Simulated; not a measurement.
# H started in the widest void in perovskite CaTiO3, 41 atoms, charge +1, part 2 of 3

unnamed code, PAW. Earlier steps stand in the parts before.

### 3 HSE06 single point

File in.yaml:

```yaml
crystal:
  lattice:
    - [7.682614, 0.000000, 0.000000]
    - [0.000000, 7.682614, 0.000000]
    - [0.000000, 0.000000, 7.682614]
  atoms:
    - { symbol: Ca, position: [0.978929, 0.012038, 0.000853] }
    - { symbol: Ca, position: [0.016835, 0.987292, 0.499249] }
    - { symbol: Ca, position: [0.980435, 0.519313, 0.999296] }
    - { symbol: Ca, position: [0.984817, 0.459894, 0.503341] }
    - { symbol: Ca, position: [0.490997, 0.032724, 0.002696] }
    - { symbol: Ca, position: [0.519246, 0.975426, 0.499255] }
    - { symbol: Ca, position: [0.481998, 0.512928, 0.999101] }
    - { symbol: Ca, position: [0.542651, 0.481668, 0.501568] }
    - { symbol: Ti, position: [0.251506, 0.267014, 0.252183] }
    - { symbol: Ti, position: [0.247306, 0.261473, 0.758533] }
    - { symbol: Ti, position: [0.249707, 0.762560, 0.239038] }
    - { symbol: Ti, position: [0.251314, 0.761571, 0.759992] }
    - { symbol: Ti, position: [0.752791, 0.242059, 0.248367] }
    - { symbol: Ti, position: [0.749685, 0.241038, 0.753555] }
    - { symbol: Ti, position: [0.744811, 0.743948, 0.246883] }
    - { symbol: Ti, position: [0.748149, 0.746043, 0.747356] }
    - { symbol: O, position: [0.223197, 0.194537, 0.996973] }
    - { symbol: O, position: [0.274158, 0.325948, 0.496732] }
    - { symbol: O, position: [0.303544, 0.790348, 0.999314] }
    - { symbol: O, position: [0.207883, 0.684760, 0.498673] }
    - { symbol: O, position: [0.793846, 0.272831, 0.001175] }
    - { symbol: O, position: [0.711309, 0.220876, 0.500980] }
    - { symbol: O, position: [0.724372, 0.704726, 0.002393] }
    - { symbol: O, position: [0.780167, 0.789411, 0.502889] }
    - { symbol: O, position: [0.000929, 0.214022, 0.288670] }
    - { symbol: O, position: [0.000074, 0.212798, 0.710496] }
    - { symbol: O, position: [0.004913, 0.784716, 0.212589] }
    - { symbol: O, position: [0.004251, 0.784350, 0.789167] }
    - { symbol: O, position: [0.499204, 0.280082, 0.212109] }
    - { symbol: O, position: [0.498781, 0.280199, 0.786966] }
    - { symbol: O, position: [0.501413, 0.711233, 0.289962] }
    - { symbol: O, position: [0.500931, 0.709963, 0.712703] }
    - { symbol: O, position: [0.282664, 0.993529, 0.301485] }
    - { symbol: O, position: [0.280173, 0.992375, 0.692791] }
    - { symbol: O, position: [0.218165, 0.498450, 0.191772] }
    - { symbol: O, position: [0.216097, 0.497850, 0.801743] }
    - { symbol: O, position: [0.714504, 0.997586, 0.215160] }
    - { symbol: O, position: [0.714808, 0.997407, 0.790159] }
    - { symbol: O, position: [0.783709, 0.497248, 0.286868] }
    - { symbol: O, position: [0.782629, 0.496832, 0.718677] }
    - { symbol: H, position: [0.251341, 0.562012, 0.498069] }
  symmetry: { detect: false }
kpoints:
  mp_grid: { grid: [1, 1, 1], shift: [0.25, 0.25, 0.25] }
hamiltonian:
  xc: hse06
total_charge: 1
scf:
  occupations: { method: fermi_dirac, width: 0.01 }
output:
  forces: true
  eigenvalues: true
  populations: true
  charged_corrections: { epsilon: 150 }
  eigenstates: { kpoints: [[0.25, 0.25, 0.25]], e_range: [-6.0, 6.0], localisation: true }
```

Run with:

```sh
$ dft run in.yaml --threads 2 --pin off --max-ram 20900MiB --runs-dir r --events-out ev --progress --plain --backend cuda --devices 0, --max-vram 18GiB
```

Log:

```text
Pseudopotentials: kind: paw
Functional definition: HSE06
  parameter a = 0.25
  parameter omega = 0.11/bohr
  exchange = pbe_x - a*pbe_x_sr(omega) + a*exact_x_sr(omega)
  correlation = pbe_c
Crystal: 41 atoms, lattice volume = 453.448 Å³
Basis set: ecut = 420 eV, 8829 PW (Γ), exchange–correlation on 108×108×108 points (8 copies of the dense FFT grid, shifted against one another)
Bands: 201, of which v1, the nominal top of the filled ones, is band 160 counted from 1 (159 counted from 0)
Symmetry: 1 space group operations
k-points: 1
Non-local potential: Ca, projectors of the file, l = 0: 3, l = 1: 2, l = 2: 2
Non-local potential: Ti, projectors of the file, l = 0: 3, l = 1: 2, l = 2: 3, l = 3: 1
Non-local potential: O, projectors of the file, l = 0: 2, l = 1: 2, l = 2: 1
Non-local potential: H, projectors of the file, l = 0: 2, l = 1: 1
PAW form: soft (Blöchl's): semilocal exchange-correlation on the pseudo side does not see the compensation charge
PAW frozen core: Ca, regenerated for the run's functional, and the local potential with it (the file was generated under x = pbe(κ = 0.804, μ = 0.2195149727645171), c = pbe(β = 0.06672455060314922))
PAW frozen core: Ti, regenerated for the run's functional, and the local potential with it (the file was generated under x = pbe(κ = 0.804, μ = 0.2195149727645171), c = pbe(β = 0.06672455060314922))
PAW frozen core: O, regenerated for the run's functional, and the local potential with it (the file was generated under x = pbe(κ = 0.804, μ = 0.2195149727645171), c = pbe(β = 0.06672455060314922))
PAW one-centre angular grid: Ca, 110 points (default); XC on 64 Gauss nodes
PAW one-centre angular grid: Ti, 590 points (default); XC on 64 Gauss nodes
PAW one-centre angular grid: O, 110 points (default); XC on 96 Gauss nodes
PAW one-centre angular grid: H, 110 points (default); XC on 64 Gauss nodes
Initial density: superposition of atomic densities (neutral atoms scaled as one to the charged cell's electrons: chi_scale 0, normalization atom), corrected by the library's trained network
Initial wavefunctions: pseudopotential atomic-orbital guess
Functional: x = pbe(κ = 0.804, μ = 0.2195149727645171), c = pbe(β = 0.06672455060314922), warm-up for x = pbe(κ = 0.804, μ = 0.2195149727645171) + 0.25 (exact − pbe) at short range (hse, ω = 0.20786987370883472 Å⁻¹), c = pbe(β = 0.06672455060314922); HSE06 as pw.x's `hse` composes it (authors' and Libxc's form: `xc: wpbeh`)
SCF iter   1: F=—  HF=-48243.501643 eV  |F-HF|=—  |Δ(HF+E_count)|=         —  Δρ=5.63e-3  dr2=1.20e-1  ethr=1.77e-3  ⟨swp⟩=20.0  Hψ=992  notcnv=2
preconditioner: auto → none  [insulator: Δε(μ)=2.946 eV  Ē_g=13.064 eV  σ=0.010 eV  W_gap=1.00  n_scr=122 (ndim 8)  ℏωp=27.0 eV  f_vac=0.000  D(μ)=0.00/eV (n_scr^D=0)]
SCF iter   2: F=—  HF=-48243.476651 eV  |F-HF|=—  |Δ(HF+E_count)|=   2.50e-2  Δρ=1.96e-3  dr2=1.65e-2  ethr=3.76e-5  ⟨swp⟩=12.0  Hψ=684  notcnv=0  defer=2
iter 3 solved again at ethr=4.85e-7 eV; its pass at ethr=5.15e-6 eV (dr2=1.55e-3 eV) is discarded
SCF iter   3: F=—  HF=-48243.476142 eV  |F-HF|=—  |Δ(HF+E_count)|=   5.09e-4  Δρ=6.24e-4  dr2=1.58e-3  ethr=4.85e-7  ⟨swp⟩=5.0  Hψ=938  notcnv=0  defer=1
SCF iter   4: F=-48243.476226 eV  HF=-48243.476211 eV  |F-HF|=1.55e-5  |Δ(HF+E_count)|=   6.89e-5  Δρ=1.50e-4  dr2=5.74e-5  ethr=4.85e-7  ⟨swp⟩=8.0  Hψ=576  notcnv=0  defer=2
SCF 1 stopped early in 4 iterations: F = -48243.476226 eV  dr2 = 5.74e-5
Initial density: handed on by an earlier stage of this run
Initial wavefunctions: those handed on with the density
Functional: x = pbe(κ = 0.804, μ = 0.2195149727645171) + 0.25 (exact − pbe) at short range (hse, ω = 0.20786987370883472 Å⁻¹), c = pbe(β = 0.06672455060314922); HSE06 as pw.x's `hse` composes it (authors' and Libxc's form: `xc: wpbeh`)
Exchange kernel: α = 0.2500, screened, ω = 0.2079 Å⁻¹, Wigner–Seitz truncation, v(0) = 752.4712 eV·Å³, q-mesh 1×1×1, nearest image of the exchange supercell L = 7.68 Å, pair-density grid 40×40×40, without the augmentation charges, whose exchange is taken in its separable form (sized by the pseudopotential files, 54×54×54 at the most)
Frozen-core exchange: fock
SCF iter   1: F=—  HF=-48244.046329 eV  |F-HF|=—  |Δ(HF+E_count)|=         —  Δρ=2.80e-2  dr2=5.29e0  ethr=1.79e-7  ⟨swp⟩=12.0  Hψ=1254  notcnv=0
preconditioner: auto → none  [insulator: Δε(μ)=5.404 eV  Ē_g=16.083 eV  σ=0.010 eV  W_gap=1.00  n_scr=122 (ndim 8)  ℏωp=27.0 eV  f_vac=0.001  D(μ)=0.00/eV (n_scr^D=0)]
SCF iter   2: F=—  HF=-48243.580856 eV  |F-HF|=—  |Δ(HF+E_count)|=   4.65e-1  Δρ=3.03e-2  dr2=4.49e0  ethr=1.79e-7  ⟨swp⟩=8.0  Hψ=1188  notcnv=0  defer=41
SCF iter   3: F=—  HF=-48242.680692 eV  |F-HF|=—  |Δ(HF+E_count)|=   9.00e-1  Δρ=4.33e-3  dr2=1.08e-1  ethr=1.79e-7  ⟨swp⟩=10.0  Hψ=1165  notcnv=0
SCF iter   4: F=—  HF=-48242.906953 eV  |F-HF|=—  |Δ(HF+E_count)|=   2.26e-1  Δρ=3.08e-3  dr2=5.77e-2  ethr=1.79e-7  ⟨swp⟩=6.0  Hψ=928  notcnv=0
SCF iter   5: F=—  HF=-48242.893449 eV  |F-HF|=—  |Δ(HF+E_count)|=   1.35e-2  Δρ=1.14e-3  dr2=5.82e-3  ethr=1.79e-7  ⟨swp⟩=6.0  Hψ=873  notcnv=0
SCF iter   6: F=—  HF=-48242.895777 eV  |F-HF|=—  |Δ(HF+E_count)|=   2.33e-3  Δρ=7.39e-4  dr2=1.47e-3  ethr=1.79e-7  ⟨swp⟩=6.0  Hψ=725  notcnv=0
SCF iter   7: F=—  HF=-48242.895403 eV  |F-HF|=—  |Δ(HF+E_count)|=   3.74e-4  Δρ=2.59e-4  dr2=2.46e-4  ethr=1.79e-7  ⟨swp⟩=5.0  Hψ=505  notcnv=0
SCF iter   8: F=-48242.895340 eV  HF=-48242.895362 eV  |F-HF|=2.16e-5  |Δ(HF+E_count)|=   4.13e-5  Δρ=6.84e-5  dr2=6.86e-5  ethr=6.32e-8  ⟨swp⟩=3.0  Hψ=416  notcnv=0
SCF 2 stopped early in 8 iterations: F = -48242.895340 eV  dr2 = 6.86e-5
  Residual-converged pass: ⟨swp⟩=4.0  Hψ=593  notcnv=0  max |occ|·‖R‖ = 3.9e-6 eV (tolerance 6.7e-6 eV)  dr2=6.88e-5  dr2_onsite=1.62e-6  max |Δocc| = 0.0e0
hybrid outer 1: dexx = +2.671e-1 eV, tail = 4.72e-4 eV
SCF iter   1: F=—  HF=-48242.890269 eV  |F-HF|=—  |Δ(HF+E_count)|=         —  Δρ=1.93e-4  dr2=2.04e-4  ethr=7.38e-7  ⟨swp⟩=9.0  Hψ=505  notcnv=0
preconditioner: auto → none  [insulator: Δε(μ)=4.616 eV  Ē_g=15.461 eV  σ=0.010 eV  W_gap=1.00  n_scr=122 (ndim 8)  ℏωp=27.0 eV  f_vac=0.001  D(μ)=0.00/eV (n_scr^D=0)]
SCF iter   2: F=—  HF=-48242.890228 eV  |F-HF|=—  |Δ(HF+E_count)|=   4.09e-5  Δρ=5.02e-5  dr2=1.02e-5  ethr=6.02e-8  ⟨swp⟩=4.0  Hψ=433  notcnv=0
SCF iter   3: F=—  HF=-48242.890235 eV  |F-HF|=—  |Δ(HF+E_count)|=   7.43e-6  Δρ=3.13e-5  dr2=4.40e-6  ethr=2.64e-9  ⟨swp⟩=7.0  Hψ=525  notcnv=0  defer=3
SCF iter   4: F=—  HF=-48242.890235 eV  |F-HF|=—  |Δ(HF+E_count)|=   8.43e-7  Δρ=9.43e-6  dr2=3.28e-7  ethr=1.22e-9  ⟨swp⟩=3.0  Hψ=421  notcnv=0
SCF iter   5: F=—  HF=-48242.890235 eV  |F-HF|=—  |Δ(HF+E_count)|=   5.68e-7  Δρ=1.05e-5  dr2=6.01e-7  ethr=7.55e-11  ⟨swp⟩=8.0  Hψ=686  notcnv=0
SCF iter   6: F=—  HF=-48242.890235 eV  |F-HF|=—  |Δ(HF+E_count)|=   1.18e-7  Δρ=3.20e-6  dr2=7.38e-8  ethr=7.55e-11  ⟨swp⟩=4.0  Hψ=479  notcnv=0
SCF iter   7: F=-48242.890235 eV  HF=-48242.890235 eV  |F-HF|=1.56e-9  |Δ(HF+E_count)|=   1.47e-8  Δρ=6.97e-7  dr2=3.08e-9  ethr=1.91e-11  ⟨swp⟩=3.0  Hψ=413  notcnv=0
SCF 3 converged in 7 iterations: F = -48242.890235 eV  dr2 = 3.08e-9
  Residual-converged pass: ⟨swp⟩=3.0  Hψ=396  notcnv=0  max |occ|·‖R‖ = 1.8e-6 eV (tolerance 2.0e-6 eV)  dr2=3.09e-9  dr2_onsite=1.78e-10  max |Δocc| = 0.0e0
hybrid outer 2: dexx = +9.967e-6 eV, tail = 5.90e-8 eV, Δε = 7.70e-3 eV (about 1.08e-4 eV left of the loop's levels), ΔF = 1.72e-2 eV/Å (tail 1.43e-3)
SCF iter   1: F=—  HF=-48242.890235 eV  |F-HF|=—  |Δ(HF+E_count)|=         —  Δρ=1.71e-6  dr2=1.56e-8  ethr=9.22e-11  ⟨swp⟩=12.0  Hψ=616  notcnv=0
preconditioner: auto → none  [insulator: Δε(μ)=4.613 eV  Ē_g=15.460 eV  σ=0.010 eV  W_gap=1.00  n_scr=122 (ndim 8)  ℏωp=27.0 eV  f_vac=0.001  D(μ)=0.00/eV (n_scr^D=0)]
SCF iter   2: F=-48242.890235 eV  HF=-48242.890235 eV  |F-HF|=6.18e-10  |Δ(HF+E_count)|=   4.59e-9  Δρ=6.41e-7  dr2=1.24e-9  ethr=4.66e-12  ⟨swp⟩=3.0  Hψ=396  notcnv=0
SCF 4 converged in 2 iterations: F = -48242.890235 eV  dr2 = 1.24e-9
  Residual-converged pass: ⟨swp⟩=3.0  Hψ=362  notcnv=0  max |occ|·‖R‖ = 1.7e-6 eV (tolerance 1.9e-6 eV)  dr2=1.28e-9  dr2_onsite=2.18e-10  max |Δocc| = 0.0e0
[... from here the SCF cycle lines were not kept, up to the last twenty ...]
hybrid outer 3: dexx = +3.120e-9 eV, tail = 2.92e-9 eV, Δε = 4.96e-5 eV (about 1.24e-5 eV left of the loop's levels), ΔF = 1.23e-4 eV/Å (tail 1.84e-4)
NSCF: frozen V_eff on 1 k-points
hybrid SCF converged: 3 outer / 17 inner (+4 warm-up), last move |dexx| = 3.12e-9 eV, tail = 2.92e-9 eV
Stability not checked: this state was not tested for a lower state beside it, because the functional holds exact exchange (a hybrid, or Hartree-Fock), whose exchange loop this test does not read (fock_operator; see scf.lower_state_search)
Free energy (F): -48242.890235 eV
Harris-Foulkes:  -48242.890235 eV  (|F-HF|=6.18e-10)
Internal energy: -48242.890235 eV  (E = F + TS)
E sigma→0 (E₀):  -48242.890235 eV
Fermi energy:    10.071029 eV
--- Per-component energies (eV) ---
  E_band       = -2913.677782
  E_kinetic    = 8657.939301
  E_local      = -19032.131520  (includes V_loc(G=0)·N_el)
  E_nonlocal   = 1619.809985
  E_hartree    = 6926.365470
  E_xc         = -2954.028868
  E_vxc        = -3698.676614  (∫ρ·V_xc dr)
  E_exx        = -1015.577641  (= α·E_x^exact, valence–valence)
  E_paw        = -18725.511004  (= ΣΔE_a)
  E_vpaw       = -2282.252666  (= ΣTr[D̂ρ^β])
  E_aug_tail   = 0.057848  (compensation charges beyond the density's cutoff)
  E_ewald      = -23716.580665
  E_core_change = -3.233144  (= ΣΔE_core)
  E_smearing   = -0.000000  (= −TS)
  E_closure    = 0.000002  (closes the sum)
  E_deformation_potential = 19.864695  (in the stress; not in F)
  Σ components = -48242.890235   (vs F -48242.890235, Δ=7.28e-12)
--- Forces (eV/Å), atoms counted from 1 ---
  atom   1  Ca     0.01318495    -0.01727672     0.00150835
  atom   2  Ca    -0.02150260     0.02199374    -0.00280133
  atom   3  Ca     0.01902040    -0.01958166     0.00095656
  atom   4  Ca     0.03616788     0.03471372     0.00166344
  atom   5  Ca     0.01347105    -0.03127843     0.00142467
  atom   6  Ca    -0.01705954     0.03878235    -0.00323433
  atom   7  Ca     0.03213848    -0.01681523    -0.00819725
  atom   8  Ca    -0.05702271     0.01369809     0.00315499
  atom   9  Ti    -0.00133812     0.08241282    -0.03484936
  atom  10  Ti    -0.01259072     0.07907816     0.06964350
  atom  11  Ti    -0.01897992     0.06052284    -0.09983169
  atom  12  Ti    -0.00116178     0.06989548     0.08122816
  atom  13  Ti    -0.01585689    -0.01653734    -0.02788964
  atom  14  Ti    -0.01864530    -0.01807084     0.02350921
  atom  15  Ti    -0.03631198     0.00887833    -0.03814889
  atom  16  Ti    -0.02077874     0.01086529     0.01871194
  atom  17  O      0.04723388     0.12011425    -0.08335662
  atom  18  O     -0.03134215    -0.10722838    -0.07394882
  atom  19  O     -0.11396471    -0.03985566    -0.00703520
  atom  20  O      0.30291778    -0.66100566     0.00145468
  atom  21  O     -0.07632217    -0.06750640     0.00418896
  atom  22  O      0.07413793     0.03219921     0.00892042
  atom  23  O      0.02980808     0.06837646     0.05916139
  atom  24  O     -0.05141191    -0.09979201     0.05011753
  atom  25  O     -0.04881328     0.07182707    -0.07066126
  atom  26  O     -0.02949532     0.07886736     0.09102569
  atom  27  O      0.11033760    -0.03449494     0.07350427
  atom  28  O      0.08996368    -0.04950702    -0.07816740
  atom  29  O     -0.02021267    -0.01865553     0.08271186
  atom  30  O      0.00273884    -0.05521291    -0.06362589
  atom  31  O      0.04711506     0.05947413    -0.07335922
  atom  32  O      0.01736078     0.08636817     0.04817717
  atom  33  O     -0.05782719    -0.17109359    -0.09682668
  atom  34  O     -0.03656567    -0.17407374     0.13088933
  atom  35  O      0.06173075    -0.13209083     0.15519235
  atom  36  O      0.04712501    -0.14523157    -0.08557987
  atom  37  O      0.07037502     0.02545564     0.06550433
  atom  38  O      0.04570841     0.03547572    -0.09010565
  atom  39  O     -0.05917029     0.03509581    -0.08495342
  atom  40  O     -0.04058074     0.05352547     0.04711172
  atom  41  H     -0.27358949     0.78775651     0.00283245
  max |Σ_I F_I| component: 6.81e-5 eV/Å
--- Charged-cell corrections in eV (Makov–Payne, q = +1.000 e, ε = 150.000) ---
  F (periodic)     = -48242.890235  (uncorrected; the corrections below are reported, never added to it)
  E_corr1          = +0.017727  (monopole, q²α_M/2εL)
  F Makov-Payne    = -48242.872509  (F + E_corr1; no measured alignment; for a localised charge, not one spread in a band: unchecked)
--- Band table (eV) ---
  k-point 0: bands = ["-52.5053", "-52.4857", "-52.4706", "-52.4664", "-52.4641", "-52.4514", "-52.4314", "-52.4202", "-32.5532", "-32.4614", "-32.4129", "-32.4109", "-32.4105", "-32.3765", "-32.3757", "-32.3206", "-27.2255", "-27.1609", "-27.1586", "-27.1488", "-27.1409", "-27.1372", "-27.1351", "-27.1277", "-27.1229", "-27.1188", "-27.1116", "-27.1087", "-27.0941", "-27.0802", "-27.0764", "-27.0735", "-27.0701", "-27.0671", "-27.0659", "-27.0616", "-27.0539", "-27.0463", "-27.0368", "-27.0104", "-13.0189", "-12.5447", "-12.5349", "-12.5132", "-12.4234", "-12.3999", "-12.3662", "-12.3492", "-12.3110", "-12.3012", "-12.2736", "-12.2424", "-12.2063", "-12.1586", "-12.1218", "-12.1014", "-12.0697", "-12.0627", "-12.0476", "-12.0272", "-12.0223", "-12.0091", "-11.9914", "-11.9808", "-11.6077", "-10.3804", "-10.0226", "-9.8744", "-9.8568", "-9.8282", "-9.8045", "-9.7713", "-9.6982", "-9.6176", "-9.5978", "-9.5818", "-9.5160", "-9.4181", "-9.4026", "-9.3730", "-9.3277", "-9.3001", "-9.2737", "-9.2239", "-9.2072", "-9.1680", "-9.1292", "-9.1019", "1.1727", "3.3233", "3.5108", "3.5256", "3.5969", "3.6918", "3.7337", "3.7635", "3.8051", "3.8372", "3.8984", "3.9573", "3.9955", "4.0089", "4.0530", "4.0830", "4.1690", "4.2275", "4.2871", "4.4782", "4.5973", "4.6414", "4.7120", "4.7425", "4.8316", "4.8652", "4.9520", "4.9889", "5.0494", "5.0730", "5.1073", "5.1613", "5.2082", "5.2322", "5.2872", "5.3487", "5.3755", "5.4386", "5.4765", "5.7022", "5.8528", "5.9174", "5.9587", "6.0503", "6.2435", "6.3704", "6.3978", "6.4733", "6.5604", "6.6328", "6.6635", "6.7396", "6.7726", "6.8138", "6.8818", "6.8897", "6.9572", "7.0006", "7.0836", "7.1033", "7.1792", "7.2055", "7.2476", "7.2979", "7.3409", "7.3966", "7.4937", "7.5439", "7.6534", "7.6769", "7.6962", "7.7667", "12.3792", "12.3866", "12.4406", "12.4584", "12.5331", "12.5862", "13.0935", "13.2151", "13.2539", "13.2859", "13.3261", "13.3659", "13.4430", "13.4891", "13.5513", "13.5856", "13.6508", "13.6711", "13.7819", "13.8707", "13.9198", "13.9428", "13.9891", "14.0182", "14.8148", "14.9662", "15.0133", "15.0687", "15.0945", "15.4088", "15.5362", "15.6373", "16.1113", "16.1812", "16.3183", "16.5314", "16.6095", "16.8145", "16.8758", "16.9932", "17.1101"]
--- Löwdin populations: 41 sites ---
  site symbol       q [e]
     0     Ca      8.2805
     1     Ca      8.2807
     2     Ca      8.2807
     3     Ca      8.2705
     4     Ca      8.2784
     5     Ca      8.2807
     6     Ca      8.2790
     7     Ca      8.2796
     8     Ti     10.5471
     9     Ti     10.5494
    10     Ti     10.5532
    11     Ti     10.5500
    12     Ti     10.5694
    13     Ti     10.5685
    14     Ti     10.5573
    15     Ti     10.5557
    16      O      6.9352
    17      O      6.9403
    18      O      6.8546
    19      O      6.8315
    20      O      6.9191
    21      O      6.9555
    22      O      6.9187
    23      O      6.9392
    24      O      6.9375
    25      O      6.9422
    26      O      6.9236
    27      O      6.9268
    28      O      6.9289
    29      O      6.9293
    30      O      6.9230
    31      O      6.9290
    32      O      6.9157
    33      O      6.9189
    34      O      6.9004
    35      O      6.8992
    36      O      6.9187
    37      O      6.9125
    38      O      6.9560
    39      O      6.9585
    40      H      0.6786
  spilling = 0.007895 (of n_electrons = 320.000000)
```

Run time: 25 s. Hardware: 1 × NVIDIA H100 80GB HBM3 with 2 threads of AMD EPYC 7R13, shared host; peak host memory 1.8 GiB.

Spacing of the frontier levels at the single k point (¼, ¼, ¼): 4.61 eV (7.767 to 12.379 eV).

The states next to the gap (eigenstates.tsv), from the top filled level:

```csv
level (eV),spin,filling,atoms sharing it,main element,its share,largest atom
-0.11,both,2.00,19.1,O,0.94,–
-0.09,both,2.00,18.8,O,0.95,–
-0.07,both,2.00,19.4,O,0.95,O25 (0.11)
0.00,both,2.00,19.3,O,0.95,–
4.61,both,0.00,8.9,Ti,0.77,Ti14 (0.18)
4.62,both,0.00,12.7,Ti,0.77,Ti13 (0.13)
4.67,both,0.00,12.6,Ti,0.77,Ti14 (0.12)
4.69,both,0.00,12.3,Ti,0.78,Ti15 (0.13)
```

The largest force by HSE06 is 0.83 eV/Å, on H41: the geometry is not this level's minimum.

(Part 2 of 3 ends here.)
